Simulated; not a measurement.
# CdTe: response to strain

Aim: deform CdTe (z strained by +3 % at fixed volume) and compute stress, forces and field gradients with LAPW, PAW and all-electron datasets made for the crystal.

Method: DFT PBE, scalar-relativistic.

2 further runs of the same task are left out: 1 that didn't finish, 1 set aside as unsound or not needed.

### 1 Starting point

It takes space group Fm-3m (No. 225, cubic). The conventional cell has a = 6.124 Å, b = 6.124 Å, c = 6.124 Å, α = 90.00°, β = 90.00°, γ = 90.00°. Cd (site symmetry m-3m) is surrounded by 6 Te at 3.06 Å. Te (site symmetry m-3m) has 6 Cd at 3.06 Å as nearest neighbours.

Structure file:

```xyz
2
Lattice="0.0000 3.0620 3.0620 3.0620 0.0000 3.0620 3.0620 3.0620 0.0000" Properties=species:S:1:pos:R:3 pbc="T T T"
Cd    0.0000    0.0000    0.0000
Te    3.0620    3.0620    3.0620
```

Atoms are numbered in the order of the input: Cd1, Te2.

### 2 After the deformation

Space group Fm-3m before, I4/mmm after.

### 3 LAPW, all electrons

input.yaml

```yaml
crystal:
  lattice:
    - [0.0, 3.0170532695, 3.1538338872]
    - [3.0170532695, 0.0, 3.1538338872]
    - [3.0170532695, 3.0170532695, 0.0]
  atoms:
    - { symbol: Cd, position: [0.0, 0.0, 0.0] }
    - { symbol: Te, position: [0.5, 0.5, 0.5] }
kpoints:
  mp_grid: { grid: [12, 12, 12] }
scf:
  occupations: { method: fermi_dirac, width: 0.05 }
hamiltonian:
  xc: pbe
  pseudopotentials: { kind: all_electron, lapw: { basis_error: 0.0005 } }
output:
  forces: true
  stress: true
  eigenvalues: true
```

Log, shortened:

```text
LAPW: plane waves up to 7.727 Å⁻¹, error target 5.0e-4 eV per atom; small_component_spin mean_spin; Cd in spheres of 1.525 Å, 20 of its electrons in bands, Dirac shells []; Te in spheres of 1.492 Å, 24 of its electrons in bands, Dirac shells []
[...]
Pseudopotentials: kind: all_electron
Pseudopotential: Cd, LAPW, valence charge 20, Koelling and Harmon's equation, gaussian nucleus
Pseudopotential: Te, LAPW, valence charge 24, Koelling and Harmon's equation, gaussian nucleus
Functional definition: PBE
[...]
Crystal: 2 atoms, lattice volume = 57.416 Å³
Basis set: ecut = 227.46725324826116 eV, 459 PW (Γ), exchange–correlation at level 2
Bands: 27, of which v1, the nominal top of the filled ones, is band 22 counted from 1 (21 counted from 0)
Symmetry: 16 space group operations
Space group: I4/mmm (ITA 139), of the structure as read, at distance tolerance 3.9e-5 Å
k-points: 163 of 1728
[...]
SCF iter   1: F=—  HF=-337120.632338 eV  |F-HF|=—  |Δ(HF+E_count)|=         —  Δρ=2.09e-2  dr2=5.90e-1  ethr=1.34e-3  ⟨swp⟩=2.0  Hψ=28096  notcnv=0
[...]
SCF iter  10: F=-337120.370071 eV  HF=-337120.370071 eV  |F-HF|=2.66e-8  |Δ(HF+E_count)|=   1.95e-7  Δρ=5.57e-6  dr2=2.39e-8  ethr=5.49e-10  ⟨swp⟩=3.0  Hψ=13272  notcnv=0
[...]
SCF converged after 10 iterations
Free energy (F): -337120.370071 eV
[...]
E sigma→0 (E₀):  -337120.366339 eV
Entropy (-TS):   -0.007465 eV (-3.733 meV/atom)
Fermi energy:    11.500080 eV
[...]
--- Forces (eV/Å), atoms counted from 1 ---
  atom   1  Cd    -0.00000000     0.00000000     0.00000000
  atom   2  Te     0.00000000    -0.00000000     0.00000000
[...]
--- Stress (GPa, compression-positive) ---
        0.870423       0.000000       0.000000
        0.000000       0.870423       0.000000
        0.000000       0.000000      -1.163178
  P = ⅓ Tr σ = 0.1926 GPa (1.926 kbar)
--- Band table (eV; the first three rows and the last of 163) ---
  k-point 0: bands = ["-147.2832", "-97.3289", "-97.3289", "-97.3055", "-90.7947", "-51.8574", "-51.8574", "-51.8535", "-24.6690", "-24.6636", "-24.6419", "-24.6419", "-24.6388", "-0.0179", "3.2331", "3.2593", "3.2679", "3.2999", "3.2999", "10.9728", "10.9728", "11.2514", "11.8374", [...]
[...]
```

Run time: 86 s. Hardware: 1 thread, shared host.

Read from it: pressure 0.19 GPa; no gap.

### 4 Frozen-core PAW

Edit input.yaml of step 3 so:

```diff
@@ -14,3 +14,3 @@
   xc: pbe
-  pseudopotentials: { kind: all_electron, lapw: { basis_error: 0.0005 } }
+  pseudopotentials: { kind: paw }
 output:
@@ -19 +19,2 @@
   eigenvalues: true
+  efg: { contact_densities: true }
```

Log, shortened:

```text
Cd, Te: output.efg is read without spin–orbit coupling, which moves field gradients at and beside such atoms by some per cent and up to a factor of two; PAW files take it under magnetization.noncollinear and magnetization.spin_orbit
[...]
Pseudopotentials: kind: paw
Pseudopotential: Cd, paw, valence charge 20, recommended cutoff 420 eV (normal)
Pseudopotential: Te, paw, valence charge 16, recommended cutoff 420 eV (normal)
[... 1 set-up line as earlier in the session ...]
[...]
Crystal: 2 atoms, lattice volume = 57.416 Å³
Basis set: ecut = 420 eV, 1131 PW (Γ), exchange–correlation on 60×60×60 points (8 copies of the dense FFT grid, shifted against one another)
Bands: 22, of which v1, the nominal top of the filled ones, is band 18 counted from 1 (17 counted from 0)
[... 2 set-up lines as earlier in the session ...]
k-points: 163 of 1728
[...]
Free energy (F): -15234.972602 eV
[...]
E sigma→0 (E₀):  -15234.968867 eV
Entropy (-TS):   -0.007469 eV (-3.735 meV/atom)
Fermi energy:    9.884712 eV
[...]
--- Forces (eV/Å), atoms counted from 1 ---
  atom   1  Cd    -0.00000000     0.00000000     0.00000000
  atom   2  Te     0.00000000     0.00000000    -0.00000000
[...]
--- Stress (GPa, compression-positive) ---
        0.861830       0.000000       0.000000
        0.000000       0.861830       0.000000
        0.000000       0.000000      -1.174019
  P = ⅓ Tr σ = 0.1832 GPa (1.832 kbar)
--- PAW observables at the nuclei: V_zz in 10²¹ V/m², potentials from the cell's mean, atoms counted from 1 ---
  atom   1  Cd V_zz =    +2.537179   η = 0.0000   by run symmetry: allowed
            electrostatic potential = -7706.816539 V   contact ρ = 1035918.307462 e/Å³
  atom   2  Te V_zz =    -7.216963   η = 0.0000   by run symmetry: allowed
            electrostatic potential = -8648.982513 V   contact ρ = 1468736.546031 e/Å³
--- Band table (eV; the first three rows and the last of 163) ---
[... band rows left out ...]
[...]
```

It took 17 s on 1 thread, shared host.

Read from it: pressure 0.18 GPa; no gap; Vzz Cd1 2.54 (η = 0.00), Te2 -7.22 (η = 0.00) (10²¹ V/m²).

### 5 Datasets made for this crystal

Edit input.yaml of step 4 so:

```diff
@@ -14,3 +14,3 @@
   xc: pbe
-  pseudopotentials: { kind: paw }
+  pseudopotentials: { kind: all_electron, datasets: crystal }
 output:
```

Log, shortened:

```text
[...]
Cd, Te: output.efg is read without spin–orbit coupling, which moves field gradients at and beside such atoms by some per cent and up to a factor of two; PAW files take it under magnetization.noncollinear and magnetization.spin_orbit
[...]
[... 1 set-up line as earlier in the session ...]
Pseudopotential: Cd, paw, valence charge 12, recommended cutoff 240 eV (normal), Koelling and Harmon's equation, gaussian nucleus
Pseudopotential: Te, paw, valence charge 16, recommended cutoff 240 eV (normal), Koelling and Harmon's equation, gaussian nucleus
[... 1 set-up line as earlier in the session ...]
[...]
Crystal: 2 atoms, lattice volume = 57.416 Å³
Basis set: ecut = 240 eV, 491 PW (Γ), exchange–correlation on 48×48×48 points (8 copies of the dense FFT grid, shifted against one another)
Bands: 13, of which v1, the nominal top of the filled ones, is band 9 counted from 1 (8 counted from 0)
[... 1 set-up line as earlier in the session ...]
[...]
  atom   1  Cd    -0.00000000    -0.00000000     0.00000000
  atom   2  Te     0.00000000     0.00000000    -0.00000000
[...]
--- Stress (GPa, compression-positive) ---
        0.870219       0.000000       0.000000
        0.000000       0.870219       0.000000
        0.000000       0.000000      -1.163407
  P = ⅓ Tr σ = 0.1923 GPa (1.923 kbar)
  It holds what live shells' own plane waves past their cutoff add
--- PAW observables at the nuclei: V_zz in 10²¹ V/m², potentials from the cell's mean, atoms counted from 1 ---
  atom   1  Cd V_zz =    +2.571255   η = 0.0000   by run symmetry: allowed
            electrostatic potential = -7706.747585 V   contact ρ = 1035898.776535 e/Å³
  atom   2  Te V_zz =    -7.133971   η = 0.0000   by run symmetry: allowed
            electrostatic potential = -8648.969092 V   contact ρ = 1468577.769938 e/Å³
--- Band table (eV; the first three rows and the last of 163) ---
  k-point 0: bands = ["-0.0179", "3.2332", "3.2595", "3.2680", "3.3001", "3.3001", "10.9729", "10.9729", "11.2514", "11.8374", "18.5333"]
[...]
```

It took 23 s on 1 thread, shared host.

This run gives: pressure 0.19 GPa; no gap; Vzz Cd1 2.57 (η = 0.00), Te2 -7.13 (η = 0.00) (10²¹ V/m²).

### 6 Side by side

Stress (GPa, compression positive):

| method | xx | yy | zz | yz | xz | xy |
| --- | --- | --- | --- | --- | --- | --- |
| LAPW | 0.87 | 0.87 | -1.16 | 0.00 | 0.00 | 0.00 |
| PAW | 0.86 | 0.86 | -1.17 | 0.00 | 0.00 | 0.00 |
| crystal datasets | 0.87 | 0.87 | -1.16 | 0.00 | 0.00 | 0.00 |

```
          method  pressure (GPa)  Vzz Cd1 (10²¹ V/m²)  Vzz Te2 (10²¹ V/m²)  SCF cycles, all passes  time
            LAPW            0.19                    –                    –                      10  86 s
             PAW            0.18                 2.54                -7.22                       6  17 s
crystal datasets            0.19                 2.57                -7.13                       9  23 s
```

### 7 Results

| quantity | value |
| --- | --- |
| pressure | LAPW 0.19, PAW 0.18, crystal datasets 0.19 GPa |
| largest shear or deviatoric stress (LAPW) | 1.36 GPa |

**Reading.** The largest part of the stress beyond the pressure is 1.36 GPa in size, in the zz component; the atoms are carried along and not relaxed. No run of the undeformed cell stands beside it, so the pressure holds what the given cell had before the change. PAW: stress within 0.01 GPa of LAPW. Crystal datasets: stress within 0.01 GPa of LAPW. Spin-orbit coupling is left out, though the cell holds Te; in elements this heavy it can shift bands and gaps by tenths of an eV.
